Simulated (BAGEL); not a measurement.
# CH6BFSi (SMILES CB(F)[SiH3]): RI-MP2/def2-SVP (density fitting with qzvpp-jkfit)

Aim: the energy change on altering one bond length of CH6BFSi at RI-MP2/def2-SVP (density fitting with qzvpp-jkfit), from 2 runs. 

Program for the calculation: BAGEL 1.2.2.

1 further run of the same task is left out (set aside as unsound or not needed).

## (1) The system as given

CH6BFSi has 10 atoms, charge 0, and is taken as a singlet. SMILES: `CB(F)[SiH3]`. The shape is that of a PBE0-D4/def2-TZVP optimisation.

Bond lengths: C1–B2 1.557 Å, B2–F3 1.332 Å, B2–Si4 2.045 Å, C1–H5 1.096 Å, C1–H6 1.092 Å, C1–H7 1.096 Å, Si4–H8 1.490 Å, Si4–H9 1.489 Å, Si4–H10 1.490 Å. Some angles: C1–B2–F3 118.9°, C1–B2–Si4 124.9°, F3–B2–Si4 116.2°, B2–C1–H5 109.9°, B2–C1–H6 113.7°, B2–C1–H7 109.8°, B2–Si4–H8 110.2°, B2–Si4–H9 111.8°, B2–Si4–H10 110.4°, H5–C1–H6 109.1°.

## (2) A single-point energy at RI-MP2/def2-SVP (density fitting with qzvpp-jkfit)

File input.json:

```json
{ "bagel": [

{
  "title": "molecule",
  "basis": "svp",
  "df_basis": "qzvpp-jkfit",
  "angstrom": true,
  "geometry": [
    { "atom": "C", "xyz": [      -0.194700,       1.062600,      -1.173800 ] },
    { "atom": "B", "xyz": [       0.436400,      -0.202200,      -0.521600 ] },
    { "atom": "F", "xyz": [       1.334700,      -0.902100,      -1.212300 ] },
    { "atom": "Si", "xyz": [      -0.009900,      -0.900200,       1.348500 ] },
    { "atom": "H", "xyz": [      -0.019200,       1.937900,      -0.537600 ] },
    { "atom": "H", "xyz": [       0.178600,       1.270800,      -2.178600 ] },
    { "atom": "H", "xyz": [      -1.285200,       0.955600,      -1.212600 ] },
    { "atom": "H", "xyz": [      -0.585400,      -2.272200,       1.261900 ] },
    { "atom": "H", "xyz": [      -0.994000,      -0.026800,       2.045400 ] },
    { "atom": "H", "xyz": [       1.222000,      -0.974700,       2.183600 ] }
  ]
},

{ "title": "hf" },

{ "title": "mp2", "ncore": 8 }

]}
```

On the command line:

```sh
$ BAGEL_NUM_THREADS=1 BAGEL input.json > input.out
```

Log:

```text
* using 1 threads per process

  ===============================================================
  ===============================================================

  *** Geometry ***

  { "atom" : "C", "xyz" : [     -0.367930,      2.008023,     -2.218161 ] },
  { "atom" : "B", "xyz" : [      0.824676,     -0.382103,     -0.985681 ] },
  { "atom" : "F", "xyz" : [      2.522217,     -1.704722,     -2.290915 ] },
  { "atom" : "Si", "xyz" : [     -0.018708,     -1.701131,      2.548296 ] },
  { "atom" : "H", "xyz" : [     -0.036283,      3.662100,     -1.015917 ] },
  { "atom" : "H", "xyz" : [      0.337505,      2.401464,     -4.116957 ] },
  { "atom" : "H", "xyz" : [     -2.428676,      1.805822,     -2.291482 ] },
  { "atom" : "H", "xyz" : [     -1.106246,     -4.293836,      2.384645 ] },
  { "atom" : "H", "xyz" : [     -1.878388,     -0.050645,      3.865246 ] },
  { "atom" : "H", "xyz" : [      2.309245,     -1.841916,      4.126406 ] },

  Number of auxiliary basis functions:      463

  Since a DF basis is specified, we compute 2- and 3-index integrals:
    o Being stored without compression. Storage requirement is 0.030 GB

  Number of basis functions:       90
  Number of electrons      :       40

    * METHOD: MOLECULE                             0.36

  *** RHF ***

  === Nuclear Repulsion ===
   144.5030856416

      * DIIS with orbital gradients will be used.

  === RHF iteration (svp) ===
      0       -454.05563775          0.01645977           0.09
      1       -454.20111121          0.00888318           0.09
      2       -454.24352068          0.00172566           0.09
      3       -454.24577239          0.00060600           0.09
      4       -454.24599791          0.00007701           0.09
      5       -454.24600505          0.00001465           0.09
      6       -454.24600531          0.00000451           0.09
      7       -454.24600533          0.00000096           0.09
      8       -454.24600533          0.00000035           0.09
      9       -454.24600533          0.00000011           0.08
     10       -454.24600533          0.00000003           0.09
     11       -454.24600533          0.00000001           0.09
    * SCF iteration converged.

    * Permanent dipole moment:
           (    0.304055,    -0.462091,     0.092881) a.u.

    * METHOD: HF                                   1.29

  *** RHF ***

  === Nuclear Repulsion ===
   144.5030856416

      * DIIS with orbital gradients will be used.

  === RHF iteration (svp) ===
      0       -454.24600533          0.00000000           0.09
    * SCF iteration converged.

    * Permanent dipole moment:
           (    0.304055,    -0.462091,     0.092881) a.u.

  === DF-MP2 calculation ===

    * freezing 8 orbitals
    * 3-index integral transformation done
    * assembly done

      MP2 correlation energy:   -0.5123345230      0.06

      MP2 total energy:       -454.7583398497

    * METHOD: MP2                                  0.26

  ===============================================================
```


## (3) The distorted shape at the same level

File job.json:

```json
{ "bagel" : [

{
  "title" : "molecule",
  "basis" : "svp",
  "df_basis" : "qzvpp-jkfit",
  "angstrom" : true,
  "geometry" : [
    { "atom" : "C", "xyz" : [   -0.250686,    1.031375,   -1.023104 ] },
    { "atom" : "B", "xyz" : [    0.380414,   -0.233425,   -0.370904 ] },
    { "atom" : "F", "xyz" : [    1.278714,   -0.933325,   -1.061604 ] },
    { "atom" : "Si", "xyz" : [   -0.065886,   -0.931425,    1.499196 ] },
    { "atom" : "H", "xyz" : [   -0.075186,    1.906675,   -0.386904 ] },
    { "atom" : "H", "xyz" : [    0.178600,    1.270800,   -2.178600 ] },
    { "atom" : "H", "xyz" : [   -1.341186,    0.924375,   -1.061904 ] },
    { "atom" : "H", "xyz" : [   -0.641386,   -2.303425,    1.412596 ] },
    { "atom" : "H", "xyz" : [   -1.049986,   -0.058025,    2.196096 ] },
    { "atom" : "H", "xyz" : [    1.166014,   -1.005925,    2.334296 ] }
  ]
},
{
  "title" : "hf"
},
{
  "title" : "mp2",
  "ncore" : 8
}

]}
```

On the command line:

```sh
$ BAGEL_NUM_THREADS=1 BAGEL job.json > job.out
```

Log:

```text
* using 1 threads per process

  ===============================================================
  ===============================================================

  *** Geometry ***

  { "atom" : "C", "xyz" : [     -0.473728,      1.949016,     -1.933386 ] },
  { "atom" : "B", "xyz" : [      0.718878,     -0.441109,     -0.700907 ] },
  { "atom" : "F", "xyz" : [      2.416419,     -1.763729,     -2.006141 ] },
  { "atom" : "Si", "xyz" : [     -0.124506,     -1.760138,      2.833070 ] },
  { "atom" : "H", "xyz" : [     -0.142081,      3.603094,     -0.731143 ] },
  { "atom" : "H", "xyz" : [      0.337505,      2.401464,     -4.116957 ] },
  { "atom" : "H", "xyz" : [     -2.534474,      1.746816,     -2.006708 ] },
  { "atom" : "H", "xyz" : [     -1.212044,     -4.352842,      2.669420 ] },
  { "atom" : "H", "xyz" : [     -1.984186,     -0.109651,      4.150020 ] },
  { "atom" : "H", "xyz" : [      2.203447,     -1.900923,      4.411180 ] },

  Number of auxiliary basis functions:      463

  Since a DF basis is specified, we compute 2- and 3-index integrals:
    o Being stored without compression. Storage requirement is 0.030 GB

  Number of basis functions:       90
  Number of electrons      :       40

    * METHOD: MOLECULE                             0.36

  *** RHF ***

  === Nuclear Repulsion ===
   143.9060692587

      * DIIS with orbital gradients will be used.

  === RHF iteration (svp) ===
      0       -454.04417711          0.01614463           0.09
      1       -454.18736372          0.00886277           0.09
      2       -454.23005061          0.00169855           0.09
      3       -454.23230846          0.00059349           0.09
      4       -454.23252612          0.00008053           0.09
      5       -454.23253384          0.00001612           0.09
      6       -454.23253416          0.00000506           0.09
      7       -454.23253419          0.00000101           0.09
      8       -454.23253419          0.00000034           0.09
      9       -454.23253419          0.00000012           0.09
     10       -454.23253419          0.00000003           0.09
     11       -454.23253419          0.00000001           0.09
    * SCF iteration converged.

    * Permanent dipole moment:
           (    0.316086,    -0.437375,     0.034259) a.u.

    * METHOD: HF                                   1.30

  *** RHF ***

  === Nuclear Repulsion ===
   143.9060692587

      * DIIS with orbital gradients will be used.

  === RHF iteration (svp) ===
      0       -454.23253419          0.00000000           0.08
    * SCF iteration converged.

    * Permanent dipole moment:
           (    0.316086,    -0.437375,     0.034259) a.u.

  === DF-MP2 calculation ===

    * freezing 8 orbitals
    * 3-index integral transformation done
    * assembly done

      MP2 correlation energy:   -0.5138301501      0.06

      MP2 total energy:       -454.7463643380

    * METHOD: MP2                                  0.25

  ===============================================================
```

Run time: 2.1 s. 

## (4) Outcome

Level: RI-MP2/def2-SVP (density fitting with qzvpp-jkfit), 8 core orbitals frozen.

```
                                                         quantity          value
                                        first shape: total energy  -454.75834 Eh
         first shape: correlation energy (8 core orbitals frozen)     -512.3 mEh
                                    distorted shape: total energy  -454.74636 Eh
     distorted shape: correlation energy (8 core orbitals frozen)     -513.8 mEh
energy change with the C1–H6 bond stretched from 1.092 to 1.256 Å       0.326 eV
```

What this shows: With the C1–H6 bond stretched from 1.092 to 1.256 Å the energy rises by 0.33 eV (31.4 kJ/mol). The first shape isn't relaxed at this level, so the change isn't measured from a minimum.

Hardware for the timed runs behind this: one thread of AMD EPYC 7R43 (Zen 3). The hosts were shared with other jobs.
